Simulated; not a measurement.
# LiCu: lattice vibrations and screening, part 3 of 4

This session takes LiCu and sets out to find the equilibrium cell, relax to small forces and stress, compute the phonons at Γ and, if it has a gap, its response to an electric field and read the electric field gradients at the nuclei.

DFT PBEsol, scalar-relativistic, plane waves, PAW. Earlier steps stand in the parts before. The cell was made up by rule, so the compound may not exist in this form.

## (4) Second relaxation, mesh chosen anew

input.yaml reads:

```yaml
crystal:
  lattice:
    - [2.55917479, 0.0, 0.0]
    - [-1.279587395, 2.2163103809, 0.0]
    - [0.0, 0.0, 8.5994929856]
  atoms:
    - { symbol: Li, position: [0.3333333333, 0.6666666667, 0.25] }
    - { symbol: Li, position: [0.6666666667, 0.3333333333, 0.75] }
    - { symbol: Cu, position: [0.0, 0.0, 0.0] }
    - { symbol: Cu, position: [0.0, 0.0, 0.5] }
basis:
  ecutwfc: 420
kpoints:
  mp_grid: { grid: [18, 18, 6] }
hamiltonian:
  xc: pbesol
scf:
  occupations: { method: gaussian, width: 0.1 }
output:
  forces: true
  stress: true
  eigenvalues: true
relax:
  adjacent_minimum: "off"
  f_tol: 0.005
  max_steps: 80
  cell: { stress_tol: 0.05 }
```

Standard output:

```text
Warning: RAYON_NUM_THREADS=1 ignored (pool sized by the plan → 1); use --threads N
Engine: dft, x86_64-unknown-linux-gnu
Pseudopotentials: kind: paw
Pseudopotential: Li, paw, valence charge 3, recommended cutoff 420 eV (normal), Li.paw
Pseudopotential: Cu, paw, valence charge 19, recommended cutoff 420 eV (normal), Cu.paw
Functional definition: PBEsol
  exchange = pbesol_x
  correlation = pbesol_c
Crystal: 4 atoms, lattice volume = 48.776 Å³
Basis set: ecut = 420 eV, 995 PW (Γ), exchange–correlation on 36×36×120 points (8 copies of the dense FFT grid, shifted against one another)
Bands: 27, of which v1, the nominal top of the filled ones, is band 22 counted from 1 (21 counted from 0)
Symmetry: 24 space group operations
Space group: P63/mmc (ITA 194), of the structure as read, at distance tolerance 3.7e-5 Å
k-points: 148 of 1944
Non-local potential: Li, projectors of the file, l = 0: 3, l = 1: 2, l = 2: 1
Non-local potential: Cu, projectors of the file, l = 0: 3, l = 1: 2, l = 2: 3, l = 3: 1
PAW form: soft (Blöchl's): semilocal exchange-correlation on the pseudo side does not see the compensation charge
PAW frozen core: Cu, regenerated for the run's functional, and the local potential with it (the file was generated under x = pbe(κ = 0.804, μ = 0.2195149727645171), c = pbe(β = 0.06672455060314922))
PAW one-centre angular grid: Li, 110 points (default); XC on 64 Gauss nodes
PAW one-centre angular grid: Cu, 590 points (default); XC on 64 Gauss nodes
Initial density: superposition of atomic densities (neutral atoms: chi_scale 0, normalization atom), corrected by the library's trained network
Initial wavefunctions: pseudopotential atomic-orbital guess
Functional: x = pbesol(κ = 0.804, μ = 0.12345679012345678), c = pbesol(β = 0.046)
SCF iter   1: F=—  HF=-13583.462619 eV  |F-HF|=—  |Δ(HF+E_count)|=         —  Δρ=9.98e-3  dr2=2.45e-2  ethr=1.77e-3  ⟨swp⟩=4.7  Hψ=14103  notcnv=0
preconditioner: auto → none  [metal: Δε(μ)=0.023 eV  Ē_g=7.855 eV  σ=0.100 eV  W_gap=0.13  n_scr=6 (ndim 8)  ℏωp=26.0 eV  f_vac=0.000  D(μ)=1.34/eV (n_scr^D=6)  sad-step TF]
SCF iter   2: F=—  HF=-13583.455472 eV  |F-HF|=—  |Δ(HF+E_count)|=   7.15e-3  Δρ=2.23e-3  dr2=5.36e-3  ethr=5.58e-5  ⟨swp⟩=2.0  Hψ=7397  notcnv=0  defer=56
SCF iter   3: F=—  HF=-13583.453757 eV  |F-HF|=—  |Δ(HF+E_count)|=   1.72e-3  Δρ=5.59e-4  dr2=1.54e-4  ethr=1.22e-5  ⟨swp⟩=2.0  Hψ=4748  notcnv=0  defer=56
SCF iter   4: F=—  HF=-13583.453644 eV  |F-HF|=—  |Δ(HF+E_count)|=   1.13e-4  Δρ=2.98e-4  dr2=1.73e-5  ethr=3.50e-7  ⟨swp⟩=2.0  Hψ=5986  notcnv=0  defer=56
SCF iter   5: F=—  HF=-13583.453655 eV  |F-HF|=—  |Δ(HF+E_count)|=   1.13e-5  Δρ=2.19e-5  dr2=1.24e-7  ethr=3.92e-8  ⟨swp⟩=2.2  Hψ=5664  notcnv=0  defer=56
SCF iter   6: F=-13583.453655 eV  HF=-13583.453655 eV  |F-HF|=2.36e-9  |Δ(HF+E_count)|=   1.06e-7  Δρ=4.73e-6  dr2=7.85e-9  ethr=2.27e-10  ⟨swp⟩=6.2  Hψ=16186  notcnv=0
SCF 1 converged in 6 iterations: F = -13583.453655 eV  dr2 = 7.85e-9
relax step   1: F+E_penalty+E_count = -13583.45365528 eV  Δ(F+E_penalty+E_count) = +0.000e0 eV  max|allowed force component| = 3.441e-17 eV/Å  Δτ_max = 0.0000 Å  P = +0.091 GPa  Ω = 48.776 Å³  (6 SCF iters, dr2 threshold 1.00e-7 eV, accepted)
Crystal: 4 atoms, lattice volume = 48.769 Å³
Initial density: handed on by an earlier stage of this run
Initial wavefunctions: those handed on with the density
iter 1 solved again at ethr=2.15e-8 eV; its pass at ethr=3.10e-3 eV (dr2=9.47e-6 eV) is discarded
SCF iter   1: F=—  HF=-13583.453932 eV  |F-HF|=—  |Δ(HF+E_count)|=         —  Δρ=1.37e-4  dr2=3.69e-6  ethr=2.15e-8  ⟨swp⟩=3.1  Hψ=19363  notcnv=0
preconditioner: auto → none  [metal: Δε(μ)=0.023 eV  Ē_g=7.880 eV  σ=0.100 eV  W_gap=0.13  n_scr=6 (ndim 8)  ℏωp=26.0 eV  f_vac=0.000  D(μ)=1.31/eV (n_scr^D=6)]
SCF iter   2: F=—  HF=-13583.453943 eV  |F-HF|=—  |Δ(HF+E_count)|=   1.02e-5  Δρ=4.80e-5  dr2=3.73e-7  ethr=8.39e-9  ⟨swp⟩=2.0  Hψ=5625  notcnv=0
iter 3 did not close the SCF: its close was put off for the readings that it lacked (scf_convergence_deferred on its scf_iter line)
SCF iter   3: F=-13583.453942 eV  HF=-13583.453942 eV  |F-HF|=8.14e-8  |Δ(HF+E_count)|=   8.70e-8  Δρ=2.36e-5  dr2=1.29e-7  ethr=8.48e-10  ⟨swp⟩=2.0  Hψ=6050  notcnv=0
iter 4 did not close the SCF: its close was put off for the readings that it lacked (scf_convergence_deferred on its scf_iter line)
SCF iter   4: F=-13583.453942 eV  HF=-13583.453942 eV  |F-HF|=9.11e-10  |Δ(HF+E_count)|=   1.04e-8  Δρ=2.28e-6  dr2=8.07e-10  ethr=2.93e-10  ⟨swp⟩=2.0  Hψ=5440  notcnv=0
iter 5 did not close the SCF: its close was put off for the readings that it lacked (scf_convergence_deferred on its scf_iter line)
SCF iter   5: F=-13583.453942 eV  HF=-13583.453942 eV  |F-HF|=3.27e-11  |Δ(HF+E_count)|=   1.13e-9  Δρ=4.25e-7  dr2=7.61e-11  ethr=1.83e-12  ⟨swp⟩=2.1  Hψ=6754  notcnv=0
SCF iter   6: F=-13583.453942 eV  HF=-13583.453942 eV  |F-HF|=7.28e-12  |Δ(HF+E_count)|=  5.46e-12  Δρ=4.36e-8  dr2=2.74e-13  ethr=1.00e-12  ⟨swp⟩=1.0  Hψ=8590  notcnv=0
SCF 2 converged in 6 iterations: F = -13583.453942 eV  dr2 = 2.74e-13
relax step   2: F+E_penalty+E_count = -13583.45394241 eV  Δ(F+E_penalty+E_count) = -2.871e-4 eV  max|allowed force component| = 2.313e-17 eV/Å  Δτ_max = 0.0000 Å  P = +0.068 GPa  Ω = 48.769 Å³  energy of the carried Pulay correction = -3.664e-6 eV  (6 SCF iters, dr2 threshold 3.18e-7 eV, accepted)
Crystal: 4 atoms, lattice volume = 48.804 Å³
iter 1 solved again at ethr=1.30e-7 eV; its pass at ethr=3.10e-3 eV (dr2=5.71e-5 eV) is discarded
SCF iter   1: F=—  HF=-13583.453990 eV  |F-HF|=—  |Δ(HF+E_count)|=         —  Δρ=3.83e-4  dr2=5.25e-5  ethr=1.30e-7  ⟨swp⟩=2.0  Hψ=17993  notcnv=0
preconditioner: auto → none  [metal: Δε(μ)=0.030 eV  Ē_g=7.881 eV  σ=0.100 eV  W_gap=0.17  n_scr=6 (ndim 8)  ℏωp=26.0 eV  f_vac=0.000  D(μ)=1.27/eV (n_scr^D=4)]
SCF iter   2: F=—  HF=-13583.453994 eV  |F-HF|=—  |Δ(HF+E_count)|=   3.98e-6  Δρ=4.29e-5  dr2=6.17e-7  ethr=1.19e-7  ⟨swp⟩=2.0  Hψ=5149  notcnv=0
SCF iter   3: F=—  HF=-13583.453993 eV  |F-HF|=—  |Δ(HF+E_count)|=   5.93e-7  Δρ=4.08e-5  dr2=5.36e-7  ethr=1.40e-9  ⟨swp⟩=2.0  Hψ=7261  notcnv=0
iter 4 did not close the SCF: its close was put off for the readings that it lacked (scf_convergence_deferred on its scf_iter line)
SCF iter   4: F=-13583.453993 eV  HF=-13583.453993 eV  |F-HF|=3.13e-10  |Δ(HF+E_count)|=   8.12e-8  Δρ=4.48e-6  dr2=2.98e-9  ethr=1.22e-9  ⟨swp⟩=2.2  Hψ=5058  notcnv=0
iter 5 did not close the SCF: its close was put off for the readings that it lacked (scf_convergence_deferred on its scf_iter line)
SCF iter   5: F=-13583.453993 eV  HF=-13583.453993 eV  |F-HF|=3.13e-10  |Δ(HF+E_count)|=   1.89e-9  Δρ=1.10e-6  dr2=1.36e-10  ethr=6.78e-12  ⟨swp⟩=2.2  Hψ=6346  notcnv=0
SCF iter   6: F=-13583.453993 eV  HF=-13583.453993 eV  |F-HF|=2.55e-11  |Δ(HF+E_count)|=  3.49e-10  Δρ=2.46e-7  dr2=1.35e-11  ethr=1.00e-12  ⟨swp⟩=1.7  Hψ=10902  notcnv=0
SCF 3 converged in 6 iterations: F = -13583.453993 eV  dr2 = 1.35e-11
relax step   3: F+E_penalty+E_count = -13583.45399322 eV  Δ(F+E_penalty+E_count) = -5.082e-5 eV  max|allowed force component| = 2.645e-17 eV/Å  Δτ_max = 0.0000 Å  P = -0.001 GPa  Ω = 48.804 Å³  energy of the carried Pulay correction = -1.684e-5 eV  (6 SCF iters, dr2 threshold 6.45e-8 eV, accepted)
Initial wavefunctions: pseudopotential atomic-orbital guess (no wavefunctions were taken with the density)
iter 1 solved again at ethr=1.50e-9 eV; its pass at ethr=3.10e-3 eV (dr2=6.62e-7 eV) is discarded
SCF iter   1: F=—  HF=-13583.453995 eV  |F-HF|=—  |Δ(HF+E_count)|=         —  Δρ=3.99e-6  dr2=1.23e-9  ethr=1.50e-9  ⟨swp⟩=4.1  Hψ=27504  notcnv=0
preconditioner: auto → none  [metal: Δε(μ)=0.028 eV  Ē_g=7.878 eV  σ=0.100 eV  W_gap=0.16  n_scr=6 (ndim 8)  ℏωp=26.0 eV  f_vac=0.000  D(μ)=1.28/eV (n_scr^D=4)]
SCF iter   2: F=—  HF=-13583.454007 eV  |F-HF|=—  |Δ(HF+E_count)|=   1.17e-5  Δρ=1.99e-6  dr2=5.80e-10  ethr=2.80e-12  ⟨swp⟩=3.0  Hψ=7612  notcnv=0
iter 3 did not close the SCF: its close was put off for the readings that it lacked (scf_convergence_deferred on its scf_iter line)
SCF iter   3: F=-13583.454007 eV  HF=-13583.454007 eV  |F-HF|=5.64e-11  |Δ(HF+E_count)|=  3.97e-10  Δρ=6.19e-7  dr2=2.73e-11  ethr=1.32e-12  ⟨swp⟩=2.5  Hψ=5775  notcnv=0
iter 4 did not close the SCF: its close was put off for the readings that it lacked (scf_convergence_deferred on its scf_iter line)
SCF iter   4: F=-13583.454007 eV  HF=-13583.454007 eV  |F-HF|=3.64e-12  |Δ(HF+E_count)|=  6.73e-11  Δρ=1.10e-7  dr2=4.11e-12  ethr=1.00e-12  ⟨swp⟩=1.0  Hψ=3996  notcnv=0
iter 5 did not close the SCF: its close was put off for the readings that it lacked (scf_convergence_deferred on its scf_iter line)
SCF iter   5: F=-13583.454007 eV  HF=-13583.454007 eV  |F-HF|=3.64e-12  |Δ(HF+E_count)|=  7.28e-12  Δρ=5.08e-8  dr2=6.93e-13  ethr=1.00e-12  ⟨swp⟩=1.0  Hψ=3996  notcnv=0
iter 6 did not close the SCF: its close was put off for the readings that it lacked (scf_convergence_deferred on its scf_iter line)
SCF iter   6: F=-13583.454007 eV  HF=-13583.454007 eV  |F-HF|=3.64e-12  |Δ(HF+E_count)|=  5.46e-12  Δρ=1.50e-8  dr2=6.76e-14  ethr=1.00e-12  ⟨swp⟩=1.0  Hψ=3996  notcnv=0
SCF iter   7: F=-13583.454007 eV  HF=-13583.454007 eV  |F-HF|=1.82e-12  |Δ(HF+E_count)|=    0.00e0  Δρ=2.32e-9  dr2=1.80e-15  ethr=1.00e-12  ⟨swp⟩=1.7  Hψ=8744  notcnv=0
SCF 4 converged in 7 iterations: F = -13583.454007 eV  dr2 = 1.80e-15
relax step   4: F+E_penalty+E_count = -13583.45400710 eV  Δ(F+E_penalty+E_count) = -1.387e-5 eV  max|allowed force component| = 3.151e-17 eV/Å  Δτ_max = 0.0000 Å  P = -0.001 GPa  Ω = 48.804 Å³  stress off target by 2.94e-3 GPa  SCF on the basis re-selected at this cell (its energy is not comparable with the rows above)  (7 SCF iters)
basis re-selected at this cell: Δ(F+E_penalty+E_count) = -1.387e-5 eV, ΔP = -0.000 GPa vs the last step (what re-selecting the basis moved, of the pressure what is left beyond the Pulay correction that the steps carried, after the strain that the cell walked since its last selection, with what the two solves' SCF thresholds leave and, on support functions, any second-order correction that the steps lacked; it is no measure of the basis error at this ecutwfc). This SCF's stress stands 2.94e-3 GPa from its target on what of the cell is left free (relax.cell.stress_tol is 5.00e-2 GPa) and its largest allowed force component is 3.15e-17 eV/Å (relax.f_tol is 5.00e-3 eV/Å): within both
SCF converged after 7 iterations
Free energy (F): -13583.454007 eV
Harris-Foulkes:  -13583.454007 eV  (|F-HF|=1.82e-12)
Internal energy: -13583.447620 eV  (E = F + TS)
E sigma→0 (E₀):  -13583.450814 eV
Entropy (-TS):   -0.006387 eV (-1.597 meV/atom)
Fermi energy:    9.487067 eV
--- Per-component energies (eV) ---
  E_band       = -1121.220764
  E_kinetic    = 645.813413
  E_local      = -11184.152973  (includes V_loc(G=0)·N_el)
  E_nonlocal   = 715.064744
  E_hartree    = 4940.239763
  E_xc         = -199.074596
  E_vxc        = -258.042640  (∫ρ·V_xc dr)
  E_paw        = -3290.896635  (= ΣΔE_a)
  E_vpaw       = -920.383268  (= ΣTr[D̂ρ^β])
  E_aug_tail   = 0.000430  (compensation charges beyond the density's cutoff)
  E_ewald      = -5210.854170
  E_core_change = 0.412404  (= ΣΔE_core)
  E_smearing   = -0.006387  (= −TS)
  E_closure    = -0.000000  (closes the sum)
  Σ components = -13583.454007   (vs F -13583.454007, Δ=0.00e0)
--- Forces (eV/Å), atoms counted from 1 ---
  atom   1  Li     0.00000000    -0.00000000     0.00000000
  atom   2  Li    -0.00000000     0.00000000    -0.00000000
  atom   3  Cu     0.00000000     0.00000000    -0.00000000
  atom   4  Cu    -0.00000000    -0.00000000     0.00000000
  max |Σ_I F_I| component: 4.63e-18 eV/Å
--- Stress (GPa, compression-positive) ---
       -0.002937       0.000000       0.000000
        0.000000      -0.002937      -0.000000
        0.000000      -0.000000       0.002926
  P = ⅓ Tr σ = -0.0010 GPa (-0.010 kbar)
--- Band table (eV; the first three rows and the last of 148) ---
  k-point 0: bands = ["-102.8378", "-102.8378", "-60.4066", "-60.4066", "-60.2881", "-60.2881", "-60.2881", "-60.2881", "-35.7828", "-35.7822", "2.1487", "2.5039", "5.7457", "6.2097", "6.2860", "6.6488", "6.6488", "6.6512", "6.6512", "7.3491", "7.3491", "7.3563", "7.3563", "8.6027", "13.8455", "20.4601", "20.6779"]
  k-point 1: bands = ["-102.8378", "-102.8378", "-60.4066", "-60.4065", "-60.2881", "-60.2881", "-60.2881", "-60.2881", "-35.7827", "-35.7823", "2.1693", "2.4762", "5.7526", "6.0321", "6.5634", "6.6490", "6.6490", "6.6511", "6.6511", "7.3496", "7.3496", "7.3558", "7.3558", "8.4259", "14.1413", "18.9107", "22.3482"]
  k-point 2: bands = ["-102.8378", "-102.8378", "-60.4066", "-60.4066", "-60.2881", "-60.2881", "-60.2881", "-60.2881", "-35.7826", "-35.7824", "2.2276", "2.4040", "5.7754", "5.8996", "6.6494", "6.6494", "6.6506", "6.6506", "6.9784", "7.3509", "7.3509", "7.3545", "7.3545", "7.9945", "14.9310", "17.3970", "24.2271"]
  k-point 147: bands = ["-102.8280", "-102.8280", "-60.3961", "-60.3961", "-60.3437", "-60.3437", "-60.3437", "-60.3437", "-35.6854", "-35.6854", "6.2885", "6.2885", "6.3214", "6.3214", "6.3624", "6.3624", "6.4296", "6.4296", "6.8099", "6.8099", "12.0994", "12.0994", "12.2929", "12.2929", "14.0890", "14.0890", "15.8690"]
--- Relaxed structure (3 steps of the walk, 3 accepted, 1 SCFs on fresh bases) ---
  F+E_penalty+E_count = -13583.45400710 eV   max|allowed force component| = 3.151e-17 eV/Å   (the final SCF, on the basis selected at the relaxed cell)
  cell:  # Å, volume = 48.8037 Å³
    - [2.564014329773782, 2.9677591775184004e-33, -1.6187777331918546e-33]
    - [-1.282007164886891, 2.2205015452514263, -5.36160096684275e-20]
    - [-6.04390473232627e-34, -2.0803516648058553e-19, 8.571987987991253]
  atoms:
    - { symbol: Li, position: [0.33333333333333337, 0.6666666666666667, 0.25] }
    - { symbol: Li, position: [0.6666666666666666, 0.33333333333333337, 0.7499999999999999] }
    - { symbol: Cu, position: [3.0877644700845717e-34, 9.95706534147602e-36, -5.249028419136104e-37] }
    - { symbol: Cu, position: [3.21991412577241e-34, 4.2129717533470784e-35, 0.5] }
```

Run time: 21 s. Hardware: 1 thread of an x86-64 CPU, shared host; peak memory 0.48 GiB.

The steps of the relaxation:

```csv
step,E - E(step 1) (eV/cell),largest force component (eV/Å),pressure (GPa),volume (Å³)
1,0.0000,0.0000,0.09,48.78
2,-0.0003,0.0000,0.07,48.77
3,-0.0003,0.0000,0.00,48.80
4,-0.0004,0.0000,0.00,48.80
```

Step 1 is the start. Step 4 repeats the geometry before it on a plane-wave basis chosen anew for that cell, so its energy need not be comparable with the rows above.

|  | before | after | change |
| --- | --- | --- | --- |
| a (Å) | 2.559 | 2.564 | +0.2 % |
| b (Å) | 2.559 | 2.564 | +0.2 % |
| c (Å) | 8.599 | 8.572 | -0.3 % |
| volume (Å³/atom) | 12.19 | 12.20 | +0.1 % |
| shortest distance (Å) | 2.559 | 2.564 | +0.2 % |
| space group (0.01 Å) | P6_3/mmc | P6_3/mmc | same |

The run keeps the 24 symmetry operations of the start, so it could not have lowered the symmetry.

It is a trial structure (swap of Cu by Li on half of its sites in Cu), so another structure or a mixture of phases may lie lower.

## (5) Relaxing to 0.001 eV/Å, with the smearing for a metal

Response runs need a geometry at rest under their own mesh and occupations; hence this stricter relaxation.

input.yaml reads:

```yaml
crystal:
  lattice:
    - [2.5640143298, 0.0, 0.0]
    - [-1.2820071649, 2.2205015453, 0.0]
    - [0.0, 0.0, 8.571987988]
  atoms:
    - { symbol: Li, position: [0.3333333333, 0.6666666667, 0.25] }
    - { symbol: Li, position: [0.6666666667, 0.3333333333, 0.75] }
    - { symbol: Cu, position: [0.0, 0.0, 0.0] }
    - { symbol: Cu, position: [0.0, 0.0, 0.5] }
basis:
  ecutwfc: 420
kpoints:
  mp_grid: { grid: [18, 18, 6] }
hamiltonian:
  xc: pbesol
scf:
  occupations: { method: fermi_dirac, width: 0.15 }
output:
  forces: true
  stress: true
  eigenvalues: true
relax:
  adjacent_minimum: "off"
  f_tol: 0.001
  max_steps: 60
  cell: { stress_tol: 0.01 }
```

Standard output, cut to the lines that bear on the results:

```text
Warning: RAYON_NUM_THREADS=1 ignored (pool sized by the plan → 1); use --threads N
[...]
[... 4 set-up lines as earlier in the session ...]
[...]
Crystal: 4 atoms, lattice volume = 48.804 Å³
[...]
  cell:  # Å, volume = 48.8530 Å³
    - [2.5611729613390812, 0.0, 0.0]
    - [-1.2805864806695406, 2.2180408480054643, 0.0]
    - [0.0, 0.0, 8.599692565316785]
  atoms:
    - { symbol: Li, position: [0.3333333333333332, 0.6666666666666664, 0.24999999999999997] }
    - { symbol: Li, position: [0.6666666666666666, 0.3333333333333332, 0.7499999999999999] }
    - { symbol: Cu, position: [-9.354773129652384e-35, -8.537878719472322e-35, 0.0] }
    - { symbol: Cu, position: [-9.806512744439279e-35, -9.441357949046112e-35, 0.49999999999999994] }
```

Run time: 20 s. Hardware: 1 thread of an x86-64 CPU, shared host; peak memory 0.48 GiB.

The steps of the relaxation:

```
step  E - E(step 1) (eV/cell)  largest force component (eV/Å)  pressure (GPa)  volume (Å³)
   1                   0.0000                          0.0000            0.03        48.80
   2                  -0.0002                          0.0000           -0.01        48.85
   3                  -0.0002                          0.0000            0.00        48.85
   4                  -0.0002                          0.0000            0.00        48.85
```

Step 1 is the start. Step 4 repeats the geometry before it on a plane-wave basis chosen anew for that cell, so its energy need not be comparable with the rows above.

|  | before | after | change |
| --- | --- | --- | --- |
| a (Å) | 2.564 | 2.561 | -0.1 % |
| b (Å) | 2.564 | 2.561 | -0.1 % |
| c (Å) | 8.572 | 8.600 | +0.3 % |
| volume (Å³/atom) | 12.20 | 12.21 | +0.1 % |
| shortest distance (Å) | 2.564 | 2.561 | -0.1 % |
| space group (0.01 Å) | P6_3/mmc | P6_3/mmc | same |

The run keeps the 24 symmetry operations of the start, so it could not have lowered the symmetry.

(Part 3 of 4 ends here.)
